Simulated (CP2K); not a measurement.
# GeH2 (SMILES [GeH2]) at PM3

What is the energy change on altering one bond length of GeH2 at PM3? 

Program for the calculation: CP2K 2026.2.

## Step 1: The structure to begin with

GeH2: 3 atoms, total charge 0, spin state singlet. SMILES: `[GeH2]`. The shape is that of a PBE0-D4/def2-TZVP optimisation.

Bond lengths: Ge1–H2 1.595 Å, Ge1–H3 1.594 Å. Angles: H2–Ge1–H3 90.6°.

## Step 2: The energy at PM3

The input, molecule.xyz:

```xyz
3

Ge    -0.570100     0.405100    -0.263700
H      0.783000     0.743600     0.509000
H     -0.212900    -1.148700    -0.245300
```

The input, calc.inp:

```
&GLOBAL
  PROJECT_NAME calc
  RUN_TYPE ENERGY
  PRINT_LEVEL MEDIUM
&END GLOBAL

&FORCE_EVAL
  METHOD QUICKSTEP
  &DFT
    &QS
      METHOD PM3
      EPS_DEFAULT 1.0E-10
      &SE
        &COULOMB
          CUTOFF [angstrom] 50
          RC_RANGE [angstrom] 0
        &END COULOMB
        &EXCHANGE
          CUTOFF [angstrom] 50
          RC_RANGE [angstrom] 0
        &END EXCHANGE
      &END SE
    &END QS
    &POISSON
      PERIODIC NONE
      POISSON_SOLVER ANALYTIC
    &END POISSON
    &SCF
      SCF_GUESS ATOMIC
      EPS_SCF 1.0E-06
      MAX_SCF 150
      ADDED_MOS 8
      &DIAGONALIZATION
        ALGORITHM STANDARD
      &END DIAGONALIZATION
      &MIXING
        METHOD DIRECT_P_MIXING
        ALPHA 0.4
      &END MIXING
    &END SCF
    &PRINT
      &MOMENTS
        PERIODIC F
        REFERENCE COM
        MAX_MOMENT 1
      &END MOMENTS
      &MO ON
        ENERGIES T
        OCCUPATION_NUMBERS T
        NDIGITS 6
        &EACH
          QS_SCF 0
        &END EACH
        ADD_LAST NUMERIC
      &END MO
      &HIRSHFELD OFF
      &END HIRSHFELD
    &END PRINT
  &END DFT
  &SUBSYS
    &CELL
      ABC 11.4 11.9 10.8
      PERIODIC NONE
    &END CELL
    &TOPOLOGY
      COORD_FILE_NAME molecule.xyz
      COORD_FILE_FORMAT XYZ
      &CENTER_COORDINATES
      &END CENTER_COORDINATES
    &END TOPOLOGY
  &END SUBSYS
&END FORCE_EVAL
```

On the command line:

```
$ OMP_NUM_THREADS=1 cp2k.psmp calc.inp > calc.out
```

What it wrote:

```text
CP2K| version string:                                       CP2K version 2026.2
[...]
 GLOBAL| Method name                                                        CP2K
[...]
 GLOBAL| Run type                                                         ENERGY
[...]
 *** WARNING in qs_environment.F:2210 :: More added MOs requested than     ***
 *** available. The full set of unoccupied MOs will be used. Use           ***
 *** 'ADDED_MOS -1' to always use all available MOs and to get rid of this ***
[...]
                             - Atoms:                                          3
[...]
                             - Spherical basis functions:                      6
[...]
 Number of electrons:                                                          6
[...]
     1 P_Mix/Diag. 0.40E+00    0.0     0.79824076        -3.3261578676 -3.33E+00
[...]
    14 DIIS/Diag.  0.20E-08    0.0     0.00000010        -4.2335455850 -2.35E-09
  *** SCF run converged in    14 steps ***
  Core-core repulsion energy [eV]:                             55.89348099744765
  Core Hamiltonian energy [eV]:                              -165.97735983616369
  Two-electron integral energy [eV]:                          -10.23351029548090
  Electronic energy [eV]:                                    -171.09411498390415
  Total energy [eV]:                                         -115.20063398645649
  Atomic reference energy [eV]:                               118.56204238207300
  Heat of formation [kcal/mol]:                                77.51592523123358
[...]
 SE_DIPOLE| Moment [Debye]          1.48196871      -1.05337458       0.68544895
 SE_DIPOLE| Derivative [a.u.]       0.00000000       0.00000000       0.00000000
 ENERGY| Total FORCE_EVAL ( QS ) energy [hartree]             -4.233545584955619
[...]
```

It took 0.95 s on 1 thread of Intel Xeon at 2.60GHz (Ice Lake), shared host; peak memory 0.19 GiB.

## Step 3: The distorted shape

The input, molecule.xyz:

```xyz
3

Ge    -0.623680     0.638169    -0.266460
H      0.729420     0.976669     0.506240
H     -0.212900    -1.148700    -0.245300
```

The input, run.inp:

```
&GLOBAL
   PROJECT run
   RUN_TYPE ENERGY
   PRINT_LEVEL MEDIUM
&END

&FORCE_EVAL
   METHOD QUICKSTEP
   &DFT
      &QS
         METHOD PM3
         EPS_DEFAULT 1.0E-10
         &SE
            &COULOMB
               CUTOFF [angstrom] 50
               RC_RANGE [angstrom] 0
            &END
            &EXCHANGE
               CUTOFF [angstrom] 50
               RC_RANGE [angstrom] 0
            &END
         &END
      &END
      &POISSON
         PERIODIC NONE
         POISSON_SOLVER ANALYTIC
      &END
      &SCF
         SCF_GUESS ATOMIC
         EPS_SCF 1.0E-06
         MAX_SCF 150
         ADDED_MOS 8
         &DIAGONALIZATION
            ALGORITHM STANDARD
         &END
         &MIXING
            METHOD DIRECT_P_MIXING
            ALPHA 0.4
         &END
      &END
      &PRINT
         &MOMENTS
            PERIODIC F
            REFERENCE COM
            MAX_MOMENT 1
         &END
         &MO ON
            ENERGIES T
            OCCUPATION_NUMBERS T
            NDIGITS 6
            &EACH
               QS_SCF 0
            &END
            ADD_LAST NUMERIC
         &END
         &HIRSHFELD OFF
         &END
      &END
   &END
   &SUBSYS
      &CELL
         ABC 11.4 12.1 10.8
         PERIODIC NONE
      &END
      &TOPOLOGY
         COORD_FILE_NAME molecule.xyz
         COORD_FILE_FORMAT XYZ
         &CENTER_COORDINATES
         &END
      &END
   &END
&END
```

On the command line:

```
$ OMP_NUM_THREADS=1 cp2k.psmp -i run.inp > run.out 2>&1
```

What it wrote:

```text
CP2K| version string:                                       CP2K version 2026.2
[...]
 GLOBAL| Method name                                                        CP2K
[...]
 GLOBAL| Run type                                                         ENERGY
[...]
 *** WARNING in qs_environment.F:2210 :: More added MOs requested than     ***
 *** available. The full set of unoccupied MOs will be used. Use           ***
 *** 'ADDED_MOS -1' to always use all available MOs and to get rid of this ***
[...]
                             - Atoms:                                          3
[...]
                             - Spherical basis functions:                      6
[...]
 Number of electrons:                                                          6
[...]
     1 P_Mix/Diag. 0.40E+00    0.0     0.84243479        -3.3473068002 -3.35E+00
[...]
    16 DIIS/Diag.  0.30E-06    0.0     0.00000072        -4.2157810654 -4.37E-12
  *** SCF run converged in    16 steps ***
  Core-core repulsion energy [eV]:                             53.45499637905586
  Core Hamiltonian energy [eV]:                              -165.68712751483108
  Two-electron integral energy [eV]:                           -4.97021138186047
  Electronic energy [eV]:                                    -168.17223320576130
  Total energy [eV]:                                         -114.71723682670545
  Atomic reference energy [eV]:                               118.56204238207300
  Heat of formation [kcal/mol]:                                88.66332943868343
[...]
 SE_DIPOLE| Moment [Debye]          1.43715568      -0.39055663       0.73598440
 SE_DIPOLE| Derivative [a.u.]       0.00000000       0.00000000       0.00000000
 ENERGY| Total FORCE_EVAL ( QS ) energy [hartree]             -4.215781065433228
[...]
```

Run time: 0.99 s. Hardware: 1 thread of Intel Xeon at 2.60GHz (Ice Lake), shared host; peak memory 0.19 GiB.

## Step 4: Results

Level: PM3.

| quantity | value |
| --- | --- |
| first shape: total energy | -4.23355 Eh |
| first shape: dipole moment | 1.94 D |
| first shape: HOMO energy | -9.72 eV |
| first shape: LUMO energy | -2.52 eV |
| first shape: HOMO–LUMO gap | 7.21 eV |
| first shape: heat of formation | 77.5 kcal/mol |
| distorted shape: total energy | -4.21578 Eh |
| distorted shape: dipole moment | 1.66 D |
| distorted shape: HOMO energy | -9.74 eV |
| distorted shape: LUMO energy | -2.44 eV |
| distorted shape: HOMO–LUMO gap | 7.31 eV |
| distorted shape: heat of formation | 88.7 kcal/mol |
| energy change with the Ge1–H3 bond stretched from 1.594 to 1.834 Å | 0.483 eV |

In words: With the Ge1–H3 bond stretched from 1.594 to 1.834 Å the energy rises by 0.48 eV (46.6 kJ/mol). The first shape isn't relaxed at this level, so the change isn't measured from a minimum.
